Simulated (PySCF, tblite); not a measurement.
**C₈H₁₃B: geometry, infrared bands and NMR shifts**

Wanted: the infrared bands and NMR shifts of C₈H₁₃B (`B/C=C(/CC)CCC#C`), by calculation.

Computed with tblite 0.8.0 and PySCF 2.14.0, with density-fitted response routines of our own, on a single molecule in the gas phase. Atoms count from 0, in the outputs and in this text.

### Step 1. Starting geometry

22 atoms, charge 0, multiplicity 1; geometry from: force field or distance geometry start.

Bonds of the start (Å): B0–C1 1.57, C1–C2 1.35, C2–C3 1.47, C3–C4 1.49, C2–C5 1.47, C5–C6 1.49, C6–C7 1.49, C7–C8 1.21, B0–H9 1.19, B0–H10 1.16, C1–H11 1.09, C3–H12 1.15, C3–H13 1.12, C4–H14 1.14, C4–H15 1.09, C4–H16 1.13, C5–H17 1.12, C5–H18 1.12, C6–H19 1.12, C6–H20 1.11, C8–H21 1.06.

### Step 2. Geometry optimisation with GFN2-xTB

Job settings and geometry (Å):

```
{"job": {"kind": "relax", "xc": "GFN2-xTB", "basis": "xTB"}, "charge": 0, "multiplicity": 1}
B     -0.604500    -2.688000    -0.128500
C     -1.283800    -1.301700     0.163000
C     -0.790100    -0.158100    -0.344800
C     -1.509400     1.082700    -0.002600
C     -0.740800     2.124800     0.735100
C      0.377300    -0.265300    -1.238700
C      1.615000     0.426800    -0.786800
C      2.080300    -0.107900     0.525300
C      2.462900    -0.563900     1.576300
H     -1.072700    -3.445100    -0.911200
H      0.251300    -3.037500     0.572900
H     -2.153400    -1.308200     0.823300
H     -2.428000     0.880400     0.653300
H     -1.963400     1.530300    -0.925700
H     -0.358100     2.842200    -0.064500
H      0.089300     1.798900     1.360300
H     -1.451600     2.795000     1.311400
H      0.064400     0.041700    -2.274000
H      0.622900    -1.357100    -1.349800
H      2.447700     0.166900    -1.496300
H      1.531200     1.528100    -0.697100
H      2.803000    -0.965500     2.498200
```

Command:

```bash
$ OMP_NUM_THREADS=1 python probes_run.py task.json out
```

One launch serves the whole session: the jobs run in the order shown.

What it wrote:

```text
step      E/eV     max force
  0    -676.38969    3.222
  1    -676.72463    1.799
  2    -676.74359    3.175
  3    -676.80503    1.063
  4    -676.83718    0.757
  5    -676.86008    0.336
  6    -676.88468    0.231
  7    -676.89051    0.195
  8    -676.90001    0.167
  9    -676.90593    0.141
 10    -676.91187    0.163
 11    -676.91616    0.198
 12    -676.92109    0.208
 13    -676.92662    0.199
 14    -676.93264    0.190
 15    -676.93797    0.155
 16    -676.94264    0.150
 17    -676.94723    0.145
 18    -676.95151    0.132
 19    -676.95510    0.145
 20    -676.95834    0.125
 21    -676.96156    0.137
 22    -676.96456    0.106
 23    -676.96675    0.107
 24    -676.96813    0.076
 25    -676.96924    0.082
 26    -676.97055    0.085
 27    -676.97210    0.091
 28    -676.97382    0.103
 29    -676.97565    0.122
 30    -676.97766    0.117
 31    -676.97979    0.100
 32    -676.98185    0.109
 33    -676.98349    0.081
 34    -676.98460    0.066
 35    -676.98537    0.056
 36    -676.98604    0.072
 37    -676.98679    0.073
 38    -676.98768    0.066
 39    -676.98865    0.080
 40    -676.98960    0.067
 41    -676.99052    0.064
 42    -676.99147    0.069
 43    -676.99247    0.083
 44    -676.99354    0.083
 45    -676.99469    0.078
 46    -676.99598    0.080
 47    -676.99734    0.084
 48    -676.99861    0.092
 49    -676.99957    0.094
 50    -677.00042    0.071
 51    -677.00120    0.058
 52    -677.00236    0.060
 53    -677.00294    0.067
 54    -677.00397    0.072
 55    -677.00483    0.077
 56    -677.00589    0.072
 57    -677.00692    0.076
 58    -677.00812    0.090
 59    -677.00967    0.116
 60    -677.01191    0.137
 61    -677.01472    0.162
 62    -677.01803    0.249
 63    -677.02423    0.192
 64    -677.03127    0.227
 65    -677.03589    0.245
 66    -677.03979    0.233
 67    -677.04368    0.183
 68    -677.04672    0.129
 69    -677.05204    0.210
 70    -677.05534    0.187
 71    -677.06012    0.204
 72    -677.06401    0.129
 73    -677.06762    0.214
 74    -677.07190    0.135
 75    -677.07686    0.179
 76    -677.08469    0.234
 77    -677.08990    0.293
 78    -677.09690    0.244
 79    -677.10315    0.222
 80    -677.10709    0.215
 81    -677.11078    0.138
 82    -677.11608    0.151
 83    -677.12011    0.129
 84    -677.12364    0.149
 85    -677.12590    0.175
 86    -677.12833    0.160
 87    -677.13086    0.111
 88    -677.13472    0.083
 89    -677.13976    0.112
 90    -677.14430    0.155
 91    -677.14793    0.151
 92    -677.15149    0.139
 93    -677.15473    0.146
 94    -677.15622    0.119
 95    -677.15748    0.185
 96    -677.15912    0.070
 97    -677.15978    0.052
 98    -677.16054    0.049
 99    -677.16095    0.049
100    -677.16174    0.075
101    -677.16259    0.074
102    -677.16371    0.069
103    -677.16477    0.072
104    -677.16609    0.072
105    -677.16755    0.184
106    -677.16881    0.368
107    -677.17030    0.114
108    -677.17106    0.327
109    -677.17284    0.152
110    -677.17413    0.078
111    -677.17649    0.208
112    -677.17849    0.213
113    -677.18026    0.109
114    -677.18134    0.066
115    -677.18201    0.086
116    -677.18270    0.074
117    -677.18361    0.053
118    -677.18480    0.064
119    -677.18615    0.100
120    -677.18745    0.101
121    -677.18850    0.063
122    -677.18931    0.088
123    -677.19006    0.090
124    -677.19091    0.080
125    -677.19154    0.060
126    -677.19219    0.062
127    -677.19289    0.088
128    -677.19367    0.084
129    -677.19441    0.057
130    -677.19511    0.074
131    -677.19584    0.089
132    -677.19683    0.096
133    -677.19825    0.112
134    -677.20001    0.088
135    -677.20131    0.081
136    -677.20270    0.076
137    -677.20349    0.057
138    -677.20470    0.065
139    -677.20556    0.061
140    -677.20629    0.059
141    -677.20673    0.045
142    -677.20728    0.048
143    -677.20778    0.041
144    -677.20809    0.043
145    -677.20828    0.034
146    -677.20847    0.035
147    -677.20874    0.040
148    -677.20907    0.065
149    -677.20937    0.066
150    -677.20965    0.038
151    -677.20995    0.039
152    -677.21028    0.056
153    -677.21064    0.068
154    -677.21101    0.070
155    -677.21136    0.051
156    -677.21168    0.052
157    -677.21192    0.071
158    -677.21212    0.067
159    -677.21231    0.029
160    -677.21260    0.032
161    -677.21296    0.087
162    -677.21348    0.081
163    -677.21398    0.107
164    -677.21440    0.047
165    -677.21484    0.038
166    -677.21546    0.115
167    -677.21640    0.150
168    -677.21739    0.162
169    -677.21816    0.079
170    -677.21871    0.054
171    -677.21914    0.089
172    -677.21958    0.094
173    -677.22021    0.103
174    -677.22105    0.073
175    -677.22153    0.044
176    -677.22196    0.050
177    -677.22224    0.044
178    -677.22243    0.052
179    -677.22255    0.021
180    -677.22262    0.016
181    -677.22269    0.014
182    -677.22276    0.016
183    -677.22283    0.016
184    -677.22290    0.016
185    -677.22298    0.021
186    -677.22310    0.028
187    -677.22328    0.032
188    -677.22360    0.040
189    -677.22409    0.063
190    -677.22481    0.085
191    -677.22577    0.096
192    -677.22700    0.093
193    -677.22844    0.077
194    -677.22970    0.100
195    -677.23028    0.167
196    -677.23062    0.127
197    -677.23146    0.094
198    -677.23185    0.058
199    -677.23221    0.075
200    -677.23263    0.077
201    -677.23304    0.063
202    -677.23346    0.035
203    -677.23387    0.062
204    -677.23423    0.074
205    -677.23457    0.063
206    -677.23501    0.051
207    -677.23570    0.039
208    -677.23619    0.038
209    -677.23714    0.064
210    -677.23781    0.071
211    -677.23804    0.114
212    -677.23901    0.055
213    -677.23960    0.064
214    -677.24063    0.067
215    -677.24249    0.097
216    -677.24370    0.112
217    -677.24365    0.206
218    -677.24639    0.081
219    -677.24768    0.067
220    -677.24502    0.310
221    -677.25082    0.100
222    -677.25223    0.052
223    -677.24585    0.356
224    -677.25440    0.055
225    -677.25567    0.056
226    -677.25128    0.325
227    -677.25855    0.049
228    -677.25984    0.050
229    -677.26077    0.177
230    -677.26240    0.050
231    -677.26299    0.045
232    -677.26416    0.061
233    -677.26468    0.056
234    -677.26538    0.089
235    -677.26603    0.054
236    -677.26628    0.045
237    -677.26645    0.037
238    -677.26670    0.032
239    -677.26687    0.033
240    -677.26703    0.029
241    -677.26714    0.031
242    -677.26727    0.028
243    -677.26743    0.033
244    -677.26762    0.034
245    -677.26779    0.035
246    -677.26796    0.033
247    -677.26813    0.025
248    -677.26833    0.028
249    -677.26852    0.028
250    -677.26870    0.030
251    -677.26888    0.028
252    -677.26906    0.034
253    -677.26924    0.037
254    -677.26944    0.040
255    -677.26968    0.038
256    -677.26991    0.032
257    -677.27009    0.026
258    -677.27019    0.027
259    -677.27025    0.025
260    -677.27030    0.023
261    -677.27034    0.015
262    -677.27037    0.014
263    -677.27040    0.015
264    -677.27041    0.014
265    -677.27043    0.011
266    -677.27045    0.013
267    -677.27047    0.016
268    -677.27049    0.016
269    -677.27051    0.015
270    -677.27053    0.010
271    -677.27054    0.011
272    -677.27056    0.011
273    -677.27059    0.010
274    -677.27061    0.008
```

Wall time 3.7 s (1 thread of Arm Neoverse N1, shared host); peak memory 0.18 GiB.

Step by step: (not every step is listed)

```
step  energy from step 0 (eV)  largest force (eV/Å)
   0                   0.0000                3.2220
   1                  -0.3349                1.7993
   2                  -0.3539                3.1751
   3                  -0.4153                1.0628
   4                  -0.4475                0.7572
   5                  -0.4704                0.3364
   6                  -0.4950                0.2314
   7                  -0.5008                0.1953
   8                  -0.5103                0.1670
  34                  -0.5949                0.0660
  60                  -0.6222                0.1366
  86                  -0.7386                0.1597
 112                  -0.7888                0.2125
 138                  -0.8150                0.0647
 164                  -0.8247                0.0473
 190                  -0.8351                0.0850
 216                  -0.8540                0.1122
 242                  -0.8776                0.0280
 268                  -0.8808                0.0158
 269                  -0.8808                0.0150
 270                  -0.8808                0.0104
 271                  -0.8809                0.0108
 272                  -0.8809                0.0110
 273                  -0.8809                0.0100
 274                  -0.8809                0.0079
```

Distances of close pairs at the start and the end, largest changes first:

```
  bond  before (Å)  after (Å)  change (Å)
 C5–C6       1.488      1.545      +0.057
C3–H12       1.147      1.092      -0.055
C4–H14       1.140      1.088      -0.053
 C6–C7       1.491      1.442      -0.049
C4–H16       1.134      1.088      -0.046
 C3–C4       1.490      1.530      +0.040
C5–H18       1.125      1.092      -0.033
C5–H17       1.124      1.092      -0.033
```

The end geometry stands in the next job.

### Step 3. Harmonic vibrations with GFN2-xTB

Job settings and geometry (Å):

```
{"job": {"kind": "ir", "xc": "GFN2-xTB", "basis": "xTB"}, "charge": 0, "multiplicity": 1}
B     -0.010201    -2.415359     0.395651
C     -0.918776    -1.161358     0.419449
C     -0.789852    -0.058901    -0.329284
C     -1.750903     1.096578    -0.244650
C     -1.134981     2.319722     0.438184
C      0.381159     0.111179    -1.252167
C      1.694683     0.346511    -0.472936
C      2.015335    -0.773241     0.376995
C      2.215937    -1.732700     1.073250
H     -0.017310    -3.117423     1.335189
H      0.363478    -2.854793    -0.626708
H     -1.757552    -1.170486     1.110488
H     -2.638081     0.789252     0.313137
H     -2.068782     1.375368    -1.254164
H     -0.302911     2.714001    -0.141059
H     -0.775935     2.054945     1.430852
H     -1.878104     3.108066     0.539566
H      0.223659     0.957887    -1.922939
H      0.504271    -0.792710    -1.851770
H      2.513715     0.497459    -1.183040
H      1.603812     1.243860     0.145051
H      2.516928    -2.518472     1.700057
```

What it wrote:

```text
mode    cm-1     km/mol
  1      51.9      0.64
  2      68.3      1.02
  3     101.1     25.44
  4     120.2      0.48
  5     168.5     10.69
  6     227.8      0.41
  7     246.1      0.73
  8     291.3      0.53
  9     295.7      2.27
 10     306.5      1.71
 11     380.1      0.18
 12     455.1      2.73
 13     507.2      6.77
 14     561.8      2.40
 15     615.5      0.73
 16     641.7     25.86
 17     693.7     32.45
 18     758.1     12.23
 19     811.4     17.30
 20     826.9     18.16
 21     853.8     16.85
 22     886.3    131.39
 23     903.6     45.94
 24     950.8     21.34
 25     980.5     10.97
 26    1016.4      4.76
 27    1034.6      7.67
 28    1061.1      4.42
 29    1078.9      5.28
 30    1091.2      1.19
 31    1139.0      3.54
 32    1177.3      8.17
 33    1200.3     35.79
 34    1215.6     40.20
 35    1238.8      0.71
 36    1291.0      0.95
 37    1312.5      2.09
 38    1324.6      0.99
 39    1353.0     10.76
 40    1407.9      0.45
 41    1443.5      0.99
 42    1467.2      0.41
 43    1488.5      1.08
 44    1507.3      2.81
 45    1510.3      2.26
 46    1660.1     66.37
 47    2256.1     24.99
 48    2591.6    144.79
 49    2615.2    170.77
 50    2940.7     30.26
 51    2944.4     40.74
 52    2961.6     13.30
 53    2979.7     30.14
 54    2981.0     38.95
 55    2987.0     35.67
 56    3003.5     77.00
 57    3025.3     59.46
 58    3028.7     51.71
 59    3034.0     29.23
 60    3391.3      8.64
```

Run time: 1.5 s. Hardware: 1 thread of Arm Neoverse N1, shared host; peak memory 0.18 GiB.

The strongest bands and the atoms that carry them (share of the mass-weighted mode):

```
cm⁻¹  km/mol                         atoms
 886   131.4             H9 26 %, H10 16 %
 904    45.9             H11 28 %, C1 12 %
1660    66.4              C2 53 %, C1 42 %
2592   144.8             H10 77 %, H9 18 %
2615   170.8    H9 74 %, H10 15 %, B0 10 %
3004    77.0                      H11 91 %
3025    59.5  H16 63 %, H14 16 %, H15 11 %
3029    51.7            H15 65 %, H14 25 %
```

[end of part 1 of 2]
